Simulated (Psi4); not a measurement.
# A workflow on SnHOF3 (SMILES [OH][Sn]([F])([F])[F]), part 3 of 3

Psi4 1.11.

**5. The series**

```
run                                                                                  level  geom maxiter  max force g convergence  energy (Eh)  dipole moment (D)  HOMO energy (eV)  LUMO energy (eV)  wall time
  1                                      PBE-D4/def2-SVP (density fitting, core potential)            60                   0.0005  -589.076395               2.40             -8.21             -4.25       16 s
  2                                    PBE0-D4/def2-TZVP (density fitting, core potential)            50                   0.0002  -589.578570               2.40            -10.48             -3.02       32 s
  3                                    PBE0-D4/def2-TZVP (density fitting, core potential)             –                        –  -589.578570               2.40                 –                 –    3.1 min
  4                                    PBE0-D4/def2-TZVP (density fitting, core potential)            50                   0.0002  -589.578739               2.36            -10.47             -3.02      2 min
  5                                    PBE0-D4/def2-TZVP (density fitting, core potential)             –                        –  -589.578739               2.36                 –                 –    3.2 min
  6                                    PBE-D4/def2-TZVPP (density fitting, core potential)             –                        –  -589.583410               2.27             -8.62             -4.01      9.6 s
  7                                 r2SCAN-D4/def2-TZVPP (density fitting, core potential)             –                        –  -589.866856               2.32             -9.07             -3.78       15 s
  8                                  B3LYP-D4/def2-TZVPP (density fitting, core potential)             –                        –  -590.014679               2.34            -10.19             -3.41        9 s
  9                                   PBE0-D4/def2-TZVPP (density fitting, core potential)             –                        –  -589.580394               2.34            -10.48             -3.02      8.7 s
 10                                   wB97M-V/def2-TZVPP (density fitting, core potential)             –                        –  -589.803098               2.32            -13.05             -0.93       20 s
 11  CCSD(T)/def2-TZVPP (density fitting, core potential, density fitting for correlation)             –                        –  -588.729691                  –            -15.16              0.85      5 min
 12      MP2/def2-QZVPP (density fitting, core potential, density fitting for correlation)             –                        –  -589.032263                  –            -15.15              0.64      7.8 s
```

**6. Outcome**

What follows sums up all 3 parts.

| quantity | value |
| --- | --- |
| run 12, MP2/def2-QZVPP: total energy | -589.03226 Eh |
| run 12, MP2/def2-QZVPP: HOMO energy (Hartree–Fock orbitals) | -15.15 eV |
| run 12, MP2/def2-QZVPP: LUMO energy (Hartree–Fock orbitals) | 0.64 eV |
| run 12, MP2/def2-QZVPP: HOMO–LUMO gap (Hartree–Fock orbitals) | 15.79 eV |
| run 12, MP2/def2-QZVPP: correlation energy (8 core orbitals frozen) | -1616.2 mEh |

**Reading.** Over runs 5, 6, 7, 8, 9, 10 the dipole moment (its size) runs from 2.27 D (PBE-D4/def2-TZVPP) to 2.36 D (PBE0-D4/def2-TZVP). The two ends differ in method and basis. Over runs 6, 7, 8, 9, 10 the HOMO–LUMO gap runs from 4.61 eV (PBE-D4/def2-TZVPP) to 12.12 eV (wB97M-V/def2-TZVPP). Totals of different functionals can't be ranked against each other. All runs together took 15 min, the longest 5 min.

Hardware used for the timed runs behind this: 2 threads of Intel Xeon 6975P-C (Granite Rapids). The hosts were shared with other jobs.
